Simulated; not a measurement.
# InSb: the cost of one run

Computed with an electronic-structure code (DFT PBE, scalar-relativistic, plane waves, PAW, unless a step's input says otherwise).

1 further run of the same task is left out (set aside as unsound or not needed). Runs told in other sessions of the task aren't counted.

**1. The structure to begin with**

Symmetry: Pmm2, No. 25, orthorhombic system. Conventional cell: a = 3.091 Å, b = 6.234 Å, c = 3.091 Å, α = 90.00°, β = 90.00°, γ = 90.00°. In (site symmetry mm2) is surrounded by 4 In at 3.09 Å and 2 Sb at 3.12 Å. Sb (site symmetry mm2) is surrounded by 4 Sb at 3.09 Å and 2 In at 3.12 Å.

As a file:

```cif
data_structure
_symmetry_space_group_name_H-M 'P 1'
_symmetry_Int_Tables_number 1
_cell_length_a 3.0909
_cell_length_b 6.2337
_cell_length_c 3.0909
_cell_angle_alpha 90.000
_cell_angle_beta 90.000
_cell_angle_gamma 90.000
_cell_volume 59.55
loop_
_atom_site_label
_atom_site_type_symbol
_atom_site_fract_x
_atom_site_fract_y
_atom_site_fract_z
_atom_site_occupancy
In1 In 0.00000 0.00000 0.12418 1
Sb1 Sb 0.00000 0.50000 0.12582 1
```

It goes back to an entry of the Materials Project, which need not be the stable form.

It is the result of an earlier relaxation at this level (volume 29.78 Å³/atom; gap on the mesh: none (metal)).

**2. Plan of the line**

The energy is mapped over two homogeneous strains (x along [1 0 0], y along [0 1 0], z along [0 0 1] of the conventional cell).

- engineering shear strain xy: 7 values from −22.0 to 22.0 %
- equal normal strain along x and y: 7 values from −11.0 to 11.0 %

Nothing else is relaxed (fractional coordinates fixed). Energies count from the relaxed crystal. Points are written as (first, second).

**3. Grid point (−7.3 %, −11.0 %)**

File input.yaml:

```yaml
crystal:
  lattice:
    - [2.7508976468, -0.1132813469, 0.0]
    - [-0.2284667147, 5.5480320907, 0.0]
    - [0.0, 0.0, 3.0908537438]
  atoms:
    - { symbol: In, position: [0.0, 0.0, 0.1241832772] }
    - { symbol: Sb, position: [0.0, 0.5, 0.1258167228] }
basis:
  ecutwfc: 420
kpoints:
  mp_grid: { grid: [14, 8, 14] }
hamiltonian:
  xc: pbe
  pseudopotentials: { kind: paw, paw: { folder: soft_1 } }
scf:
  occupations: { method: gaussian, width: 0.15 }
output:
  forces: true
  stress: true
  eigenvalues: true
```

Run with:

```console
dft run input.yaml --threads 2 --pin off --max-ram 4096MiB --backend cpu --events-out ev --progress --plain --runs-dir out
```

**Question.** How long does this run take on 2 threads of Arm Neoverse V1, shared host, and how much memory does it need?

About 19 s, with a peak of 0.64 GiB.
